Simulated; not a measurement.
# Ta (bcc type): how the settings move a relaxation

Aim: see which settings change the result for Ta (bcc type), by how much, and at what cost.

Method: reference: DFT, PBE, PAW with the program's default frozen-core files, scalar-relativistic.

## Step 1: Starting point

It takes space group Im-3m (No. 229, cubic). The conventional cell has a = 3.321 Å, b = 3.321 Å, c = 3.321 Å, α = 90.00°, β = 90.00°, γ = 90.00°. Around Ta (site symmetry m-3m) lie 8 Ta at 2.88 Å.

Structure file:

```cif
data_structure
_symmetry_space_group_name_H-M 'Im-3m'
_symmetry_Int_Tables_number 229
_cell_length_a 3.3214
_cell_length_b 3.3214
_cell_length_c 3.3214
_cell_angle_alpha 90.000
_cell_angle_beta 90.000
_cell_angle_gamma 90.000
_cell_volume 36.64
loop_
_atom_site_label
_atom_site_type_symbol
_atom_site_symmetry_multiplicity
_atom_site_Wyckoff_symbol
_atom_site_fract_x
_atom_site_fract_y
_atom_site_fract_z
_atom_site_occupancy
Ta1 Ta 2 a 0.00000 0.00000 0.00000 1
```

## Step 2: The reference run

File input.yaml:

```yaml
crystal:
  lattice:
    - [-1.6607199181, 1.6607199181, 1.6607199181]
    - [1.6607199181, -1.6607199181, 1.6607199181]
    - [1.6607199181, 1.6607199181, -1.6607199181]
  atoms:
    - { symbol: Ta, position: [0.0, 0.0, 0.0] }
kpoints:
  mp_grid: { grid: [18, 18, 18] }
scf:
  occupations: { method: fermi_dirac, width: 0.08 }
hamiltonian:
  xc: pbe
  pseudopotentials: { kind: paw }
output:
  forces: true
  stress: true
relax:
  f_tol: 0.005
  max_steps: 40
  cell: {}
```

Started as:

```sh
dft run input.yaml --threads 1 --pin off --max-ram 3584MiB --backend cpu --events-out ev --progress --plain --runs-dir out
```

Excerpt of the output:

```text
[...]
Basis set: ecut = 420 eV, 369 PW (Γ), exchange–correlation on 40×40×40 points (8 copies of the dense FFT grid, shifted against one another)
[...]
k-points: 195 of 5832
[...]
SCF iter   1: F=—  HF=-9932.264825 eV  |F-HF|=—  |Δ(HF+E_count)|=         —  Δρ=2.05e-3  dr2=1.97e-4  ethr=1.77e-3  ⟨swp⟩=5.3  Hψ=12140  notcnv=0
preconditioner: auto → none  [metal: Δε(μ)=0.019 eV  Ē_g=8.174 eV  σ=0.080 eV  W_gap=0.06  n_scr=0 (ndim 8)  ℏωp=19.4 eV  f_vac=0.000  D(μ)=1.31/eV (n_scr^D=12)]
SCF iter   2: F=—  HF=-9932.264746 eV  |F-HF|=—  |Δ(HF+E_count)|=   7.96e-5  Δρ=9.92e-4  dr2=5.00e-5  ethr=1.52e-6  ⟨swp⟩=2.2  Hψ=4724  notcnv=0
[...]
relax step   1: F+E_penalty+E_count = -9932.26481931 eV  Δ(F+E_penalty+E_count) = +0.000e0 eV  max|allowed force component| = 0.000e0 eV/Å  Δτ_max = 0.0000 Å  P = -0.332 GPa  Ω = 18.321 Å³  (6 SCF iters, dr2 threshold 1.00e-7 eV, accepted)
[...]
relax step   2: F+E_penalty+E_count = -9932.26463200 eV  Δ(F+E_penalty+E_count) = +1.873e-4 eV  max|allowed force component| = 0.000e0 eV/Å  Δτ_max = 0.0000 Å  P = +0.949 GPa  Ω = 18.201 Å³  energy of the carried Pulay correction = +4.114e-5 eV  (3 SCF iters, 
[...]
relax step   3: F+E_penalty+E_count = -9932.26486252 eV  Δ(F+E_penalty+E_count) = -4.320e-5 eV  max|allowed force component| = 0.000e0 eV/Å  Δτ_max = 0.0000 Å  P = -0.002 GPa  Ω = 18.290 Å³  energy of the carried Pulay correction = +1.067e-5 eV  (5 SCF iters, 
[...]
SCF iter   2: F=—  HF=-9932.264850 eV  |F-HF|=—  |Δ(HF+E_count)|=   2.63e-6  Δρ=1.69e-6  dr2=5.31e-11  ethr=1.86e-12  ⟨swp⟩=3.0  Hψ=3938  notcnv=0
SCF iter   3: F=-9932.264850 eV  HF=-9932.264850 eV  |F-HF|=0.00e0  |Δ(HF+E_count)|=  7.64e-11  Δρ=1.01e-7  dr2=9.03e-13  ethr=1.00e-12  ⟨swp⟩=3.9  Hψ=8441  notcnv=0
[...]
relax step   4: F+E_penalty+E_count = -9932.26485038 eV  Δ(F+E_penalty+E_count) = +1.213e-5 eV  max|allowed force component| = 0.000e0 eV/Å  Δτ_max = 0.0000 Å  P = -0.003 GPa  Ω = 18.290 Å³  stress off target by 3.11e-3 GPa  SCF on the basis re-selected at thi
[...]
SCF converged after 3 iterations
Free energy (F): -9932.264850 eV
[...]
E sigma→0 (E₀):  -9932.250880 eV
[...]
Fermi energy:    18.330624 eV
[...]
  P = ⅓ Tr σ = -0.0031 GPa (-0.031 kbar)
--- Relaxed structure (3 steps of the walk, 2 accepted, 1 SCFs on fresh bases) ---
[...]
```

Wall time 6.5 s (1 thread of Intel Xeon Platinum 8375C at 2.90GHz (Ice Lake), shared host); peak memory 0.36 GiB.

## Step 3: Changing settings: chi_scale 0.3, f_tol 0.05, max_displacement 0.1

Changes to input.yaml since step 2:

```diff
@@ -11,2 +11,3 @@
   occupations: { method: fermi_dirac, width: 0.08 }
+  initial_density: { chi_scale: 0.3 }
 hamiltonian:
@@ -18,4 +19,5 @@
 relax:
-  f_tol: 0.005
+  f_tol: 0.05
   max_steps: 40
   cell: {}
+  max_displacement: 0.1
```

Started as:

```sh
dft run input.yaml --threads 1 --pin off --max-ram 3584MiB --backend cpu --events-out ev --progress --plain --runs-dir out
```

Log:

```text
Engine: dft
Pseudopotentials: kind: paw
Pseudopotential: Ta, paw, valence charge 13, recommended cutoff 420 eV (normal)
Functional definition: PBE
  parameter kappa = 0.804
  parameter beta = 0.06672455060314922
  exchange = pbe_x(kappa = kappa, mu = beta*pi^2/3)
  correlation = pbe_c(beta = beta)
Crystal: 1 atoms, lattice volume = 18.321 Å³
Basis set: ecut = 420 eV, 369 PW (Γ), exchange–correlation on 40×40×40 points (8 copies of the dense FFT grid, shifted against one another)
Bands: 11, of which v1, the nominal top of the filled ones, is band 7 counted from 1 (6 counted from 0)
Symmetry: 48 space group operations
Space group: Im-3m (ITA 229), of the structure as read, at distance tolerance 2.6e-5 Å
k-points: 195 of 5832
Non-local potential: Ta, projectors of the file, l = 0: 3, l = 1: 2, l = 2: 2, l = 3: 1
PAW form: soft (Blöchl's): semilocal exchange-correlation on the pseudo side does not see the compensation charge
PAW one-centre angular grid: Ta, 590 points (default); XC on 64 Gauss nodes
Initial density: superposition of atomic densities (chi_scale 0.3, normalization cell)
Initial wavefunctions: pseudopotential atomic-orbital guess
Functional: x = pbe(κ = 0.804, μ = 0.2195149727645171), c = pbe(β = 0.06672455060314922)
SCF iter   1: F=—  HF=-9932.359198 eV  |F-HF|=—  |Δ(HF+E_count)|=         —  Δρ=4.18e-2  dr2=3.11e-1  ethr=3.10e-3  ⟨swp⟩=5.2  Hψ=11180  notcnv=0
preconditioner: auto → none  [metal: Δε(μ)=0.018 eV  Ē_g=8.359 eV  σ=0.080 eV  W_gap=0.06  n_scr=0 (ndim 8)  ℏωp=19.4 eV  f_vac=0.000  D(μ)=1.28/eV (n_scr^D=12)]
SCF iter   2: F=—  HF=-9932.260478 eV  |F-HF|=—  |Δ(HF+E_count)|=   9.87e-2  Δρ=1.63e-2  dr2=2.37e-2  ethr=2.40e-3  ⟨swp⟩=2.5  Hψ=4927  notcnv=0  defer=14
SCF iter   3: F=—  HF=-9932.264131 eV  |F-HF|=—  |Δ(HF+E_count)|=   3.65e-3  Δρ=4.36e-3  dr2=1.21e-3  ethr=1.83e-4  ⟨swp⟩=2.3  Hψ=3011  notcnv=0  defer=14
SCF iter   4: F=—  HF=-9932.264813 eV  |F-HF|=—  |Δ(HF+E_count)|=   6.82e-4  Δρ=1.88e-4  dr2=1.89e-6  ethr=9.28e-6  ⟨swp⟩=1.2  Hψ=2300  notcnv=0  defer=14
SCF iter   5: F=—  HF=-9932.264819 eV  |F-HF|=—  |Δ(HF+E_count)|=   5.99e-6  Δρ=3.14e-5  dr2=4.78e-8  ethr=7.69e-10  ⟨swp⟩=5.0  Hψ=7371  notcnv=0
SCF iter   6: F=-9932.264819 eV  HF=-9932.264819 eV  |F-HF|=7.60e-10  |Δ(HF+E_count)|=   7.83e-9  Δρ=4.43e-6  dr2=1.21e-9  ethr=3.67e-10  ⟨swp⟩=2.3  Hψ=6893  notcnv=0
SCF 1 converged in 6 iterations: F = -9932.264819 eV  dr2 = 1.21e-9
relax step   1: F+E_penalty+E_count = -9932.26481931 eV  Δ(F+E_penalty+E_count) = +0.000e0 eV  max|allowed force component| = 0.000e0 eV/Å  Δτ_max = 0.0000 Å  P = -0.332 GPa  Ω = 18.321 Å³  (6 SCF iters, dr2 threshold 1.00e-7 eV, accepted)
Crystal: 1 atoms, lattice volume = 18.201 Å³
Initial density: handed on by an earlier stage of this run
Initial wavefunctions: those handed on with the density
iter 1 solved again at ethr=8.49e-8 eV; its pass at ethr=3.10e-3 eV (dr2=1.10e-5 eV) is discarded
SCF iter   1: F=—  HF=-9932.264628 eV  |F-HF|=—  |Δ(HF+E_count)|=         —  Δρ=1.93e-4  dr2=4.84e-6  ethr=8.49e-8  ⟨swp⟩=2.6  Hψ=14742  notcnv=0
preconditioner: auto → none  [metal: Δε(μ)=0.028 eV  Ē_g=8.226 eV  σ=0.080 eV  W_gap=0.09  n_scr=0 (ndim 8)  ℏωp=19.5 eV  f_vac=0.000  D(μ)=1.30/eV (n_scr^D=12)]
SCF iter   2: F=—  HF=-9932.264631 eV  |F-HF|=—  |Δ(HF+E_count)|=   3.50e-6  Δρ=7.18e-5  dr2=3.22e-7  ethr=3.72e-8  ⟨swp⟩=2.4  Hψ=2932  notcnv=0
SCF iter   3: F=-9932.264632 eV  HF=-9932.264632 eV  |F-HF|=5.06e-8  |Δ(HF+E_count)|=   6.90e-7  Δρ=1.66e-5  dr2=1.17e-8  ethr=7.69e-10  ⟨swp⟩=4.3  Hψ=6155  notcnv=0
SCF 2 converged in 3 iterations: F = -9932.264632 eV  dr2 = 1.17e-8
relax step   2: F+E_penalty+E_count = -9932.26463192 eV  Δ(F+E_penalty+E_count) = +1.874e-4 eV  max|allowed force component| = 0.000e0 eV/Å  Δτ_max = 0.0000 Å  P = +0.950 GPa  Ω = 18.201 Å³  energy of the carried Pulay correction = +4.115e-5 eV  (3 SCF iters, dr2 threshold 1.00e-7 eV, rejected (line search))
Crystal: 1 atoms, lattice volume = 18.290 Å³
iter 1 solved again at ethr=4.48e-8 eV; its pass at ethr=3.10e-3 eV (dr2=5.83e-6 eV) is discarded
SCF iter   1: F=—  HF=-9932.264858 eV  |F-HF|=—  |Δ(HF+E_count)|=         —  Δρ=1.32e-4  dr2=2.49e-6  ethr=4.48e-8  ⟨swp⟩=2.7  Hψ=14772  notcnv=0
preconditioner: auto → none  [metal: Δε(μ)=0.018 eV  Ē_g=8.191 eV  σ=0.080 eV  W_gap=0.06  n_scr=0 (ndim 8)  ℏωp=19.4 eV  f_vac=0.000  D(μ)=1.31/eV (n_scr^D=12)]
SCF iter   2: F=—  HF=-9932.264862 eV  |F-HF|=—  |Δ(HF+E_count)|=   3.30e-6  Δρ=4.60e-5  dr2=1.45e-7  ethr=1.91e-8  ⟨swp⟩=2.5  Hψ=2991  notcnv=0
SCF iter   3: F=—  HF=-9932.264862 eV  |F-HF|=—  |Δ(HF+E_count)|=   7.57e-7  Δρ=1.12e-5  dr2=5.18e-9  ethr=1.11e-9  ⟨swp⟩=2.0  Hψ=2603  notcnv=0
SCF iter   4: F=—  HF=-9932.264863 eV  |F-HF|=—  |Δ(HF+E_count)|=   2.35e-8  Δρ=4.09e-7  dr2=2.69e-11  ethr=3.99e-11  ⟨swp⟩=2.7  Hψ=3372  notcnv=0
SCF iter   5: F=-9932.264863 eV  HF=-9932.264863 eV  |F-HF|=1.82e-12  |Δ(HF+E_count)|=  1.09e-11  Δρ=4.88e-8  dr2=1.53e-13  ethr=1.00e-12  ⟨swp⟩=5.3  Hψ=7396  notcnv=0
SCF 3 converged in 5 iterations: F = -9932.264863 eV  dr2 = 1.53e-13
relax step   3: F+E_penalty+E_count = -9932.26486252 eV  Δ(F+E_penalty+E_count) = -4.320e-5 eV  max|allowed force component| = 0.000e0 eV/Å  Δτ_max = 0.0000 Å  P = -0.002 GPa  Ω = 18.290 Å³  energy of the carried Pulay correction = +1.067e-5 eV  (5 SCF iters, accepted)
Initial wavefunctions: pseudopotential atomic-orbital guess (no wavefunctions were taken with the density)
iter 1 solved again at ethr=5.22e-8 eV; its pass at ethr=3.10e-3 eV (dr2=6.79e-6 eV) is discarded
SCF iter   1: F=—  HF=-9932.264847 eV  |F-HF|=—  |Δ(HF+E_count)|=         —  Δρ=3.43e-6  dr2=2.41e-10  ethr=5.22e-8  ⟨swp⟩=3.1  Hψ=17945  notcnv=0
eigensolver tolerance schedule: the retry pair's looser diagonalisation over-reported the residual by 28174.70 of it (diagonalisation noise at 0.90 of the residual, at the tolerance the schedule requests for it); recorded, not acted on — ethr = c·dr2/N_el stays at c = 1.0e-1
preconditioner: auto → none  [metal: Δε(μ)=0.017 eV  Ē_g=8.190 eV  σ=0.080 eV  W_gap=0.05  n_scr=0 (ndim 8)  ℏωp=19.4 eV  f_vac=0.000  D(μ)=1.31/eV (n_scr^D=12)]
SCF iter   2: F=—  HF=-9932.264850 eV  |F-HF|=—  |Δ(HF+E_count)|=   2.91e-6  Δρ=1.69e-6  dr2=5.31e-11  ethr=1.85e-12  ⟨swp⟩=3.0  Hψ=3938  notcnv=0
SCF iter   3: F=-9932.264850 eV  HF=-9932.264850 eV  |F-HF|=1.82e-12  |Δ(HF+E_count)|=  7.09e-11  Δρ=1.00e-7  dr2=8.52e-13  ethr=1.00e-12  ⟨swp⟩=3.9  Hψ=8476  notcnv=0
SCF 4 converged in 3 iterations: F = -9932.264850 eV  dr2 = 8.52e-13
relax step   4: F+E_penalty+E_count = -9932.26485038 eV  Δ(F+E_penalty+E_count) = +1.213e-5 eV  max|allowed force component| = 0.000e0 eV/Å  Δτ_max = 0.0000 Å  P = -0.003 GPa  Ω = 18.290 Å³  stress off target by 3.08e-3 GPa  SCF on the basis re-selected at this cell (its energy is not comparable with the rows above)  (3 SCF iters)
basis re-selected at this cell: Δ(F+E_penalty+E_count) = +1.213e-5 eV, ΔP = -0.001 GPa vs the last step (what re-selecting the basis moved, of the pressure what is left beyond the Pulay correction that the steps carried, after the strain that the cell walked since its last selection, with what the two solves' SCF thresholds leave and, on support functions, any second-order correction that the steps lacked; it is no measure of the basis error at this ecutwfc). This SCF's stress stands 3.08e-3 GPa from its target on what of the cell is left free (relax.cell.stress_tol is 5.00e-2 GPa) and its largest allowed force component is 0.00e0 eV/Å (relax.f_tol is 5.00e-2 eV/Å): within both
SCF converged after 3 iterations
Free energy (F): -9932.264850 eV
Harris-Foulkes:  -9932.264850 eV  (|F-HF|=1.82e-12)
Internal energy: -9932.236909 eV  (E = F + TS)
E sigma→0 (E₀):  -9932.250880 eV
Entropy (-TS):   -0.027941 eV (-27.941 meV/atom)
Fermi energy:    18.330627 eV
--- Per-component energies (eV) ---
  E_band       = -107.631858
  E_kinetic    = 365.625153
  E_local      = -556.257181  (includes V_loc(G=0)·N_el)
  E_nonlocal   = 14.732227
  E_hartree    = 192.549104
  E_xc         = -218.341108
  E_vxc        = -203.890817  (∫ρ·V_xc dr)
  E_paw        = -8396.598120  (= ΣΔE_a)
  E_vpaw       = -112.939560  (= ΣTr[D̂ρ^β])
  E_aug_tail   = 0.000133  (compensation charges beyond the density's cutoff)
  E_ewald      = -1333.947116
  E_smearing   = -0.027941  (= −TS)
  E_closure    = 0.000000  (closes the sum)
  Σ components = -9932.264850   (vs F -9932.264850, Δ=0.00e0)
--- Forces (eV/Å), atoms counted from 1 ---
  atom   1  Ta    -0.00000000    -0.00000000    -0.00000000
  max |Σ_I F_I| component: 3.29e-32 eV/Å
--- Stress (GPa, compression-positive) ---
       -0.003080       0.000000       0.000000
       -0.000000      -0.003080       0.000000
        0.000000      -0.000000      -0.003080
  P = ⅓ Tr σ = -0.0031 GPa (-0.031 kbar)
--- Relaxed structure (3 steps of the walk, 2 accepted, 1 SCFs on fresh bases) ---
  F+E_penalty+E_count = -9932.26485038 eV   max|allowed force component| = 0.000e0 eV/Å   (the final SCF, on the basis selected at the relaxed cell)
  cell:  # Å, volume = 18.2898 Å³
    - [-1.6597772830252882, 1.6597772830252882, 1.6597772830252882]
    - [1.6597772830252882, -1.6597772830252882, 1.6597772830252882]
    - [1.6597772830252882, 1.6597772830252882, -1.6597772830252882]
  atoms:
    - { symbol: Ta, position: [0.0, 0.0, 0.0] }
```

Wall time 6.2 s (1 thread of Intel Xeon Platinum 8375C at 2.90GHz (Ice Lake), shared host); peak memory 0.35 GiB.

Energy and cycle count are those of the reference, so the change (start, convergence setting and walk settings) left the result and the number of cycles as they were.

## Step 4: Side by side

```tsv
run	ending	energy change	pressure (GPa)	gap (eV)	force (eV/Å)	cycles	time
reference	converged	0	0.0	0.00	0.00	17	6.5 s
1: chi_scale 0.3, f_tol 0.05, max_displacement 0.1	converged	0.0 meV/atom	0.0	0.00	0.00	17	6.2 s
```

What this shows: Energy and cycle count are those of the reference, so the change (start, convergence setting and walk settings) left the result and the number of cycles as they were.
